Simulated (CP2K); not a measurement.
# IPEA1-xTB run of SiSbNH4O (SMILES O[SiH]1[NH][SbH]1)

What is the vertical electron affinity of SiSbNH4O at IPEA1-xTB? 

Program for the calculation: CP2K 2026.2.

5 further runs of the same task are left out: 2 that didn't finish, 3 set aside as unsound or not needed.

### 1 Starting point

The species is SiSbNH4O (8 atoms), meant as a singlet with charge 0. As SMILES, `O[SiH]1[NH][SbH]1`. Geometry: a GFN2-xTB relaxation, a rough one for these elements and not checked as a minimum. This is one conformer, not always the lowest.

Bond lengths: O1–Si2 1.638 Å, Si2–N3 1.710 Å, Si2–Sb4 2.504 Å, N3–Sb4 2.135 Å, O1–H5 0.952 Å, Si2–H6 1.451 Å, N3–H7 1.009 Å, Sb4–H8 1.716 Å. Some angles: O1–Si2–N3 113.2°, O1–Si2–Sb4 115.1°, N3–Si2–Sb4 57.2°, Si2–N3–Sb4 80.4°, Si2–Sb4–N3 42.3°, O1–Si2–H6 112.4°, N3–Si2–H6 113.5°, Sb4–Si2–H6 130.7°, Si2–O1–H5 119.8°, Si2–N3–H7 119.6°.

### 2 The energy at IPEA1-xTB

qs.inp

```
&GLOBAL
  PROJECT_NAME qs
  RUN_TYPE ENERGY
  PRINT_LEVEL MEDIUM
&END GLOBAL

&FORCE_EVAL
  METHOD QS
  &DFT
    &QS
      METHOD XTB
      EPS_DEFAULT 1.0E-10
      &XTB
        GFN_TYPE TBLITE
        &TBLITE
          METHOD IPEA1
        &END TBLITE
        CHECK_ATOMIC_CHARGES F
      &END XTB
    &END QS
    &POISSON
      PERIODIC NONE
      POISSON_SOLVER ANALYTIC
    &END POISSON
    &SCF
      SCF_GUESS ATOMIC
      EPS_SCF 1.0E-06
      MAX_SCF 150
      ADDED_MOS 2
      &DIAGONALIZATION
        ALGORITHM STANDARD
      &END DIAGONALIZATION
      &MIXING
        METHOD DIRECT_P_MIXING
        ALPHA 0.4
      &END MIXING
    &END SCF
    &PRINT
      &MOMENTS
        PERIODIC F
        REFERENCE COM
        MAX_MOMENT 1
      &END MOMENTS
      &MO ON
        ENERGIES T
        OCCUPATION_NUMBERS T
        NDIGITS 6
        &EACH
          QS_SCF 0
        &END EACH
        ADD_LAST NUMERIC
      &END MO
      &HIRSHFELD OFF
      &END HIRSHFELD
    &END PRINT
  &END DFT
  &SUBSYS
    &CELL
      ABC 10.7 12.4 10.7
      PERIODIC NONE
    &END CELL
    &COORD
      UNIT bohr
      O     -0.1110592     2.7325251    -2.2521378
      Si    -0.3589535     0.9755333     0.2830810
      N      1.8716225    -1.3582784     0.4382842
      Sb    -1.3570501    -3.5798405    -0.5171047
      H     -1.1341758     4.2023730    -2.4241218
      H     -0.5421624     2.4689461     2.5745251
      H      3.3501065    -1.3304428    -0.7641863
      H     -1.7183280    -4.1108157     2.6616603
    &END COORD
    &TOPOLOGY
      &CENTER_COORDINATES
      &END CENTER_COORDINATES
    &END TOPOLOGY
  &END SUBSYS
&END FORCE_EVAL
```

On the command line:

```console
OMP_NUM_THREADS=1 cp2k.psmp -i qs.inp > qs.out 2>&1
```

Log:

```text
CP2K| version string:                                       CP2K version 2026.2
 CP2K| Input file name                                                    qs.inp

 GLOBAL| Basis set file name                                           BASIS_SET
 GLOBAL| Potential file name                                           POTENTIAL
 GLOBAL| Coordinate file name                                      __STD_INPUT__
 GLOBAL| Method name                                                        CP2K
 GLOBAL| Project name                                                         qs
 GLOBAL| Run type                                                         ENERGY
 GLOBAL| FFT library                                                       FFTW3
 GLOBAL| Diagonalization library                                       ScaLAPACK
 GLOBAL| Global print level                                               MEDIUM
 GLOBAL| Total number of message passing processes                             1
 GLOBAL| Number of threads for this process                                    1
 GLOBAL| CPU model name                                                  UNKNOWN

 CELL| Volume [angstrom^3]:                                          1419.676000
 CELL| Vector a [angstrom]:      10.700     0.000     0.000   |a| =    10.700000
 CELL| Vector b [angstrom]:       0.000    12.400     0.000   |b| =    12.400000
 CELL| Vector c [angstrom]:       0.000     0.000    10.700   |c| =    10.700000
 CELL| Angle (b,c), alpha [degree]:                                    90.000000
 CELL| Angle (a,c), beta  [degree]:                                    90.000000
 CELL| Angle (a,b), gamma [degree]:                                    90.000000
 CELL| Numerically orthorhombic:                                             YES
 CELL| Periodicity                                                          NONE

 GENERATE|  Preliminary Number of Bonds generated:                             0
 GENERATE|  Achieved consistency in connectivity generation.

                  #####   #####        #     #   #     #       #
                 #     # #     #      #    ##### #     #   # #####  ####
                 #     # #           #       #   ###   #       #   #    #
                 #     #  #####     #        #   #  #  #   #   #   ######
                 #   # #       #   #         #   #   # #   #   #   #
                 #    #  #     #  #          #   #  #  # # #   #    #   #
                  #### #  #####  #           #   ###   ##  #   #     ###

                                   IPEA1-xTB
                                 Version 0.0

 xTB| Parameter file                                             xTB1_parameters
 xTB| Basis expansion STO-NG                                                   6
 xTB| Basis expansion STO-NG for Hydrogen                                      4
 xTB| Repulsive pair potential accuracy                               0.1000E-09
 xTB| Repulsive enhancement factor                                      0.000000
 xTB| Halogen interaction potential                                            T
 xTB| Halogen interaction potential cutoff radius                         20.000
 xTB| Nonbonded interactions                                                   F
 xTB| vdW potential type:                                              DFTD3(BJ)
 xTB| D3 Dispersion: Parameter                                         dftd3.dat
 xTB| Huckel constants ks kp kd                        1.850     2.250     2.000
 xTB| Huckel constants ksp k2sh                                  2.080     2.850
 xTB| Mataga-Nishimoto exponent                                            2.000
 xTB| Repulsion potential exponent                                         1.500
 xTB| Coordination number scaling kcn(s) kcn(p) kc     0.006    -0.003    -0.005
 xTB| Electronegativity scaling                                           -0.007
 xTB| Halogen potential scaling kxr kx2                          1.300     0.440
 xTB| SCC mixer:                                                       AUTO
 xTB| tblite accuracy:                                                 1.000E+00
 xTB| tblite SCC mixer damping:                                            0.400
 xTB| tblite SCC mixer iterations:                                           250
 xTB| tblite SCC mixer memory:                                               250
 xTB| tblite SCC mixer solver:                                         GVD
 xTB| tblite SCC mixer omega0:                                         1.000E-02
 xTB| tblite SCC mixer min weight:                                     1.000E+00
 xTB| tblite SCC mixer max weight:                                     1.000E+05
 xTB| tblite SCC mixer weight factor:                                  1.000E-02

 ATOMIC KIND INFORMATION

  1. Atomic kind: O                                     Number of atoms:       1

     Orbital Basis Set                                                 O _STO-9G

       Number of orbital shell sets:                                           3
       Number of orbital shells:                                               3
       Number of primitive Cartesian functions:                               21
       Number of Cartesian basis functions:                                    5
       Number of spherical basis functions:                                    5
       Norm type:                                                              3

     AE Potential information for                                         Oxygen
       Gaussian exponent of the core charge distribution:               3.753049
       Electronic configuration (s p d ...):                       2   4   0   0

[... 117 lines left out ...]
 POISSON| Solver                                                        ANALYTIC
 POISSON| Periodicity                                                       NONE

 Extrapolation method: initial_guess

 Number of electrons:                                                         24
 Number of occupied orbitals:                                                 12
 Number of molecular orbitals:                                                36

 Number of orbital functions:                                                 36
 Number of independent orbital functions:                                     36

 SCF WAVEFUNCTION OPTIMIZATION

  Step     Update method      Time    Convergence         Total energy    Change
  ------------------------------------------------------------------------------
     1 TBLite/Diag 0.40E+00    0.0     1.75270411        16.5272073393  1.65E+01
     2 TBLite/Diag 0.40E+00    0.0     2.03455636        -6.0034384732 -2.25E+01
     3 TBLite/Diag 0.40E+00    0.0     1.44300466       -11.8386629381 -5.84E+00
     4 TBLite/Diag 0.40E+00    0.0     1.11791150       -14.7829854181 -2.94E+00
     5 TBLite/Diag 0.40E+00    0.0     0.13472160       -14.9420956858 -1.59E-01
     6 TBLite/Diag 0.40E+00    0.0     0.01843803       -14.9662068875 -2.41E-02
     7 TBLite/Diag 0.40E+00    0.0     0.25936976       -14.3986161493  5.68E-01
     8 TBLite/Diag 0.40E+00    0.0     0.14901532       -14.7994520917 -4.01E-01
     9 TBLite/Diag 0.40E+00    0.0     0.39981640       -15.2607579395 -4.61E-01
    10 TBLite/Diag 0.40E+00    0.0     0.01513164       -15.2586614252  2.10E-03
    11 TBLite/Diag 0.40E+00    0.0     0.09770127       -15.2663859648 -7.72E-03
    12 TBLite/Diag 0.40E+00    0.0     0.01794061       -15.2676768932 -1.29E-03
    13 TBLite/Diag 0.40E+00    0.0     0.02524725       -15.2637860522  3.89E-03
    14 TBLite/Diag 0.40E+00    0.0     0.06250580       -15.2735197238 -9.73E-03
    15 TBLite/Diag 0.40E+00    0.0     0.00845770       -15.2742089083 -6.89E-04
    16 TBLite/Diag 0.40E+00    0.0     0.00822391       -15.2744837128 -2.75E-04
    17 TBLite/Diag 0.40E+00    0.0     0.00528431       -15.2745386488 -5.49E-05
    18 TBLite/Diag 0.40E+00    0.0     0.00038636       -15.2745402671 -1.62E-06
    19 TBLite/Diag 0.40E+00    0.0     0.00060027       -15.2745408101 -5.43E-07
    20 TBLite/Diag 0.40E+00    0.0     0.00004627       -15.2745408243 -1.42E-08
    21 TBLite/Diag 0.40E+00    0.0     0.00001611       -15.2745408262 -1.86E-09
    22 TBLite/Diag 0.40E+00    0.0     0.00001115       -15.2745408264 -2.50E-10
    23 TBLite/Diag 0.40E+00    0.0     0.00000064       -15.2745408264 -2.54E-12

  *** SCF run converged in    23 steps ***

  Core Hamiltonian energy:                                    -15.44290005613908
  Repulsive potential energy:                                   0.11954576994318
  Electrostatic energy:                                         0.05166156836386
  Self-consistent dispersion energy:                            0.00000000000000
  Non-self consistent dispersion energy:                       -0.00284810861661
  Correction for halogen bonding:                               0.00000000000000
  Electronic entropic energy:                                  -0.00000000000000
  Fermi energy:                                                -0.28120192185296

  Total energy:                                               -15.27454082644865
  Total energy (extrapolated to T->0):                        -15.27454082644865

 MULLIKEN POPULATION ANALYSIS

  # Atom   Element   Kind        Atomic population                    Net charge
       1     O          1                 6.317035                     -0.317035
       2     Si         2                 3.809573                      0.190427
       3     N          3                 5.363026                     -0.363026
[... 4 lines of this table left out ...]
       8     H          5                 1.063206                     -0.063206
 # Total charge                          24.000000                      0.000000

 TB_DIPOLE| Dipole type                                             non-periodic
 TB_DIPOLE| Ref. Point [Bohr]       8.47339512       9.59013150       9.54075173
 TB_DIPOLE| Moment [a.u.]          -0.65149312      -0.10505704      -0.45823551
 TB_DIPOLE| Moment [Debye]         -1.65593017      -0.26702833      -1.16471839
 TB_DIPOLE| Derivative [a.u.]       0.00000000       0.00000000       0.00000000

 MO| EIGENVALUES AND OCCUPATION NUMBERS
 MO|
 MO|  Index      Eigenvalue [a.u.]        Eigenvalue [eV]             Occupation
 MO|      1              -0.957802             -26.063117               2.000000
 MO|      2              -0.885452             -24.094381               2.000000
 MO|      3              -0.796027             -21.660997               2.000000
[... 32 lines of this table left out ...]
 MO|     36               8.044382             218.898773               0.000000
 MO| Sum:                                                              24.000000
 MO| E(Fermi):           -0.281202 a.u.         -7.651893 eV
 MO| Band gap:            0.111112 a.u.          3.023524 eV

 ENERGY| Total FORCE_EVAL ( QS ) energy [hartree]            -15.274540826448654

 MEMORY| Estimated peak process memory [MiB]                                 143

 -------------------------------------------------------------------------------
 ----                             MULTIGRID INFO                            ----
 -------------------------------------------------------------------------------
 total grid count     :          7310              cutoff [a.u.]            1.00

 -------------------------------------------------------------------------------
 -                                                                             -
 -                                T I M I N G                                  -
 -                                                                             -
 -------------------------------------------------------------------------------
 SUBROUTINE                       CALLS  ASD         SELF TIME        TOTAL TIME
                                MAXIMUM       AVERAGE  MAXIMUM  AVERAGE  MAXIMUM
 CP2K                                 1  1.0    0.003    0.003    0.051    0.051
 qs_energies                          1  2.0    0.000    0.000    0.041    0.041
 scf_env_do_scf                       1  3.0    0.000    0.000    0.038    0.038
 scf_env_do_scf_inner_loop           23  4.0    0.002    0.002    0.038    0.038
 qs_scf_new_mos                      23  5.0    0.000    0.000    0.030    0.030
 calculate_dm_sparse                 24  6.0    0.000    0.000    0.016    0.016
 cp_dbcsr_plus_fm_fm_t               24  7.0    0.000    0.000    0.016    0.016
 dbcsr_multiply_generic              24  8.0    0.001    0.001    0.012    0.012
 eigensolver                         24  6.0    0.001    0.001    0.006    0.006
 qs_init_subsys                       1  2.0    0.002    0.002    0.006    0.006
 make_m2s                            48  9.0    0.000    0.000    0.006    0.006
 copy_dbcsr_to_fm                    47  6.4    0.000    0.000    0.006    0.006
 dbcsr_complete_redistribute         95  8.2    0.003    0.003    0.005    0.005
 qs_diis_b_step                      22  6.0    0.000    0.000    0.005    0.005
 cp_fm_syevd                         24  7.0    0.005    0.005    0.005    0.005
 -------------------------------------------------------------------------------

 -------------------------------------------------------------------------------
```

Run time: 0.3 s. Hardware: 1 thread of Arm Neoverse V1, shared host.

(Part 1 of 2 ends here.)
